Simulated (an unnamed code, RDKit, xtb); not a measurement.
# C5H7ClO3: ranking a sample of isomers, part 2 of 2

Which of a sample of isomers of C5H7ClO3 is the most stable in the gas at 298.15 K, and what are its properties? The sample is small against all isomers, and the most stable one of this formula need not be in it.

xtb, the unnamed code and PySCF; isolated molecules.

**9. The final energy**

Each finalist gets a single point at CCSD(T)/def2-SVP + MP2/def2-TZVPP - MP2/def2-SVP.

c746a, CCSD(T)/def2-SVP:

The input, input.yaml:

```yaml
crystal:
  periodic: [false, false, false]
  atoms:
    - symbol: C
      position_ang: [-0.691200, -0.368738, -2.172995]
    - symbol: C
      position_ang: [0.693756, 0.382648, -0.312660]
    - symbol: C
      position_ang: [0.188365, -0.821671, 0.443335]
    - symbol: C
      position_ang: [-1.289913, -0.948487, 0.152169]
    - symbol: C
      position_ang: [-1.939676, -2.230166, 0.643913]
    - symbol: Cl
      position_ang: [-1.908937, -2.292963, 2.436198]
    - symbol: O
      position_ang: [-0.933208, -0.424356, -3.340933]
    - symbol: O
      position_ang: [0.409229, 0.256477, -1.711913]
    - symbol: O
      position_ang: [-1.518541, -0.953662, -1.269038]
    - symbol: H
      position_ang: [0.224490, 1.310519, 0.061943]
    - symbol: H
      position_ang: [1.784398, 0.498661, -0.242951]
    - symbol: H
      position_ang: [0.351737, -0.707107, 1.525406]
    - symbol: H
      position_ang: [0.717977, -1.732573, 0.112004]
    - symbol: H
      position_ang: [-1.831911, -0.084929, 0.583572]
    - symbol: H
      position_ang: [-2.987489, -2.271456, 0.317236]
    - symbol: H
      position_ang: [-1.405843, -3.110824, 0.257872]
basis:
  gaussian:
    orbitals: def2-SVP
correlation:
  method: ccsd_t
  frozen_orbitals: {O: 1, Cl: 5, H: 0, C: 1}
```

The run is started by

```
dft run input.yaml --threads 4 --pin off --max-ram 7830MiB --events-out events.jsonl --progress --plain --runs-dir runs
```

The log of the run, shortened:

```text
Warning: RAYON_NUM_THREADS=4 ignored (pool sized by the plan → 4); use --threads N
Functional definition: HF
  name "HF"
[...]
1644 factors; integrals over basis functions are off by at most 1.5e-3 eV
[...]
mean field -23865.78239502 eV, -877.0513262088 hartree, gradient 1.1e-6 eV, S^2 0.000000; 0 other end points of the search recorded, 0 dependent functions left out
13 core orbitals not correlated: weight in the atoms' cores, before any rotation towards them, 1.000 or more for the frozen orbitals, at most 0.000 for the correlated occupied ones
reference -23865.78239502 eV, -877.0513262088 hartree; 26, 26 occupied and 126, 126 virtual orbitals, 1644 factors
second order -36.62357494 eV of doubles, -0.00000000 eV of singles
cycle   1  -37.12698929 eV  change   -5.0e-1 eV  update   1.4e-1
[...]
cycle   9  -38.29566915 eV  change    1.8e-5 eV  update   4.0e-5
perturbative correction -1.21301590 eV, -0.0445775121 hartree
Total energy: -23905.29108008 eV, -878.5032436045 hartree
```

Wall time 74 s (4 threads of Arm Neoverse V2, shared host); peak memory 2 GiB.

**10. c746a at MP2/def2-TZVPP**

input.yaml: that of step 9 with these lines changed.

```diff
@@ -37,5 +37,5 @@
   gaussian:
-    orbitals: def2-SVP
+    orbitals: def2-TZVPP
 correlation:
-  method: ccsd_t
+  method: mp2
   frozen_orbitals: {O: 1, Cl: 5, H: 0, C: 1}
```

The run is started by

```
dft run input.yaml --threads 4 --pin off --max-ram 7830MiB --events-out events.jsonl --progress --plain --runs-dir runs
```

The log of the run:

```text
Warning: RAYON_NUM_THREADS=4 ignored (pool sized by the plan → 4); use --threads N
[... 2 set-up lines as earlier in the session ...]
  exchange = exact_x
  correlation = 0
2383 factors; integrals over basis functions are off by at most 1.0e-3 eV
mean field evaluation 1: about -23876.7723 eV, gradient 5.2e1 eV
mean field evaluation 2: about -23877.3088 eV, gradient 5.3e1 eV
mean field evaluation 4: about -23883.2268 eV, gradient 6.6e0 eV
mean field evaluation 8: about -23883.3602 eV, gradient 5.8e-1 eV
mean field evaluation 16: about -23883.3622 eV, gradient 2.3e-6 eV
mean field -23883.36222542 eV, -877.6973730598 hartree, gradient 2.3e-6 eV, S^2 0.000000; 0 other end points of the search recorded, 0 dependent functions left out
13 core orbitals not correlated: weight in the atoms' cores, before any rotation towards them, 1.000 or more for the frozen orbitals, at most 0.000 for the correlated occupied ones
reference -23883.36222542 eV, -877.6973730598 hartree; 26, 26 occupied and 349, 349 virtual orbitals, 2383 factors
second order -46.22379955 eV of doubles, -0.00000000 eV of singles
Total energy: -23929.58602497 eV, -879.3960663618 hartree
```

It took 13 s on 4 threads of Arm Neoverse V2, shared host; peak memory 1.7 GiB.

**11. c781a at CCSD(T)/def2-SVP**

The input, input.yaml:

```yaml
crystal:
  periodic: [false, false, false]
  atoms:
    - {symbol: C, position_ang: [-0.606429, -1.551041, -2.093143]}
    - {symbol: C, position_ang: [0.808161, -1.315394, -0.149160]}
    - {symbol: C, position_ang: [-0.072984, -0.979465, 1.041388]}
    - {symbol: C, position_ang: [-1.158805, 0.017292, 0.684878]}
    - {symbol: C, position_ang: [-2.011291, -0.426488, -0.493316]}
    - {symbol: Cl, position_ang: [-2.263500, 0.260787, 2.096412]}
    - {symbol: O, position_ang: [-0.684833, -1.997205, -3.196897]}
    - {symbol: O, position_ang: [0.146997, -2.128404, -1.132066]}
    - {symbol: O, position_ang: [-1.260865, -0.419759, -1.715560]}
    - {symbol: H, position_ang: [1.202213, -0.403336, -0.630442]}
    - {symbol: H, position_ang: [1.662229, -1.924468, 0.178270]}
    - {symbol: H, position_ang: [-0.533154, -1.906906, 1.423188]}
    - {symbol: H, position_ang: [0.555614, -0.570734, 1.849386]}
    - {symbol: H, position_ang: [-0.725963, 1.005554, 0.459222]}
    - {symbol: H, position_ang: [-2.835757, 0.282953, -0.647452]}
    - {symbol: H, position_ang: [-2.439495, -1.426197, -0.304310]}
basis:
  gaussian: {orbitals: def2-SVP}
total_charge: 0
correlation: {method: ccsd_t, frozen_orbitals: {O: 1, Cl: 5, H: 0, C: 1}}
```

The run is started by

```
dft run input.yaml --threads 4 --pin off --max-ram 7830MiB --events-out events.jsonl --progress --plain --runs-dir runs
```

The log of the run, shortened:

```text
Warning: RAYON_NUM_THREADS=4 ignored (pool sized by the plan → 4); use --threads N
[... 2 set-up lines as earlier in the session ...]
[...]
1643 factors; integrals over basis functions are off by at most 1.2e-3 eV
[...]
mean field -23865.60660950 eV, -877.0448662100 hartree, gradient 1.4e-6 eV, S^2 0.000000; 0 other end points of the search recorded, 0 dependent functions left out
13 core orbitals not correlated: weight in the atoms' cores, before any rotation towards them, 1.000 or more for the frozen orbitals, at most 0.000 for the correlated occupied ones
reference -23865.60660950 eV, -877.0448662100 hartree; 26, 26 occupied and 126, 126 virtual orbitals, 1643 factors
second order -36.70258575 eV of doubles, -0.00000000 eV of singles
cycle   1  -37.19550586 eV  change   -4.9e-1 eV  update   1.4e-1
[...]
cycle  11  -38.36807080 eV  change    3.0e-5 eV  update   1.6e-5
perturbative correction -1.22058300 eV, -0.0448555980 hartree
Total energy: -23905.19526330 eV, -878.4997224030 hartree
```

Run time: 78 s. Hardware: 4 threads of Arm Neoverse V2, shared host; peak memory 2 GiB.

**12. The ranking**

Energies in kcal/mol from c746a; G adds the thermal terms to the CCSD(T)/def2-SVP + MP2/def2-TZVPP - MP2/def2-SVP energy. The columns left of the relaxed level are at the tight-binding geometries.

```
label               SMILES     spin  GFN2-xTB  HF/STO-3G  r2SCAN-D4/def2-SVP  r2SCAN-D4/def2-SVP, relaxed  HF/def2-SVP  MP2/def2-SVP  CCSD(T)/def2-SVP + MP2/def2-TZVPP - MP2/def2-SVP    G  share at equilibrium     T1
c746a  O=C1OCC[C@H](CCl)O1  singlet       0.0        0.0                 0.0                          0.0          0.0           0.0                                               0.0  0.0                99.9 %  0.013
c781a  O=C1OCC[C@H](Cl)CO1  singlet       4.6        1.8                 3.4                          3.3          4.1           2.2                                               3.5  4.0                 0.1 %  0.013
c579b   CCO/C(Cl)=C/C(=O)O  singlet      24.2       46.0                11.9                         11.6         16.4          11.8                                              11.6  8.4               < 0.1 %  0.014
```

Lowest found: c746a, `O=C1OCC[C@H](CCl)O1`, a singlet. Bond lengths: C2–C3 1.509 Å, C3–C4 1.512 Å, C4–C5 1.519 Å, C5–Cl6 1.794 Å, C1–O7 1.194 Å, C1–O8 1.347 Å, C2–O8 1.433 Å, C1–O9 1.358 Å, C4–O9 1.439 Å, C2–H10 1.105 Å, C2–H11 1.099 Å, C3–H12 1.100 Å, C3–H13 1.105 Å, C4–H14 1.107 Å, C5–H15 1.098 Å, C5–H16 1.100 Å. Some angles: C2–C3–C4 107.3°, C3–C2–O8 110.6°, C3–C4–C5 115.3°, C3–C4–O9 110.2°, C5–C4–O9 104.4°, C4–C5–Cl6 110.2°, O7–C1–O8 121.5°, O7–C1–O9 120.5°, O8–C1–O9 118.0°, C1–O8–C2 122.5°.

```xyz
16

C    -0.6912   -0.3687   -2.1730
C     0.6938    0.3826   -0.3127
C     0.1884   -0.8217    0.4433
C    -1.2899   -0.9485    0.1522
C    -1.9397   -2.2302    0.6439
Cl   -1.9089   -2.2930    2.4362
O    -0.9332   -0.4244   -3.3409
O     0.4092    0.2565   -1.7119
O    -1.5185   -0.9537   -1.2690
H     0.2245    1.3105    0.0619
H     1.7844    0.4987   -0.2430
H     0.3517   -0.7071    1.5254
H     0.7180   -1.7326    0.1120
H    -1.8319   -0.0849    0.5836
H    -2.9875   -2.2715    0.3172
H    -1.4058   -3.1108    0.2579
```

**13. Outcome**

The summary covers parts 1 to 2.

```
                                 quantity                                                                     value
                   lowest structure found                                              O=C1OCC[C@H](CCl)O1, singlet
                            next finalist                    O=C1OCC[C@H](Cl)CO1, singlet, 4.0 kcal/mol higher in G
share at equilibrium, among the finalists                                                                    99.9 %
                                   funnel  43 starts, 41 minima at GFN2-xTB, 14 screening runs, 5 relaxed, 3 ranked
```

`O=C1OCC[C@H](CCl)O1` comes out lowest. The margin of 4.0 kcal/mol over the next finalist is beyond the usual error of the last level; it says nothing of structures that weren't ranked. GFN2-xTB, HF/STO-3G, r2SCAN-D4/def2-SVP, r2SCAN-D4/def2-SVP, relaxed, HF/def2-SVP and MP2/def2-SVP already put its bonding pattern lowest among the structures in one piece. 5 minima inside the window were never screened. The search is not exhaustive (a finite list of starts, one conformer a finalist), so a lower isomer can't be ruled out. Only 14 drawn patterns were tried, so whole families of isomers are missing, and the result ranks this sample alone. The lowest isomer need not be the one that is made and kept in a bottle, which depends on barriers.
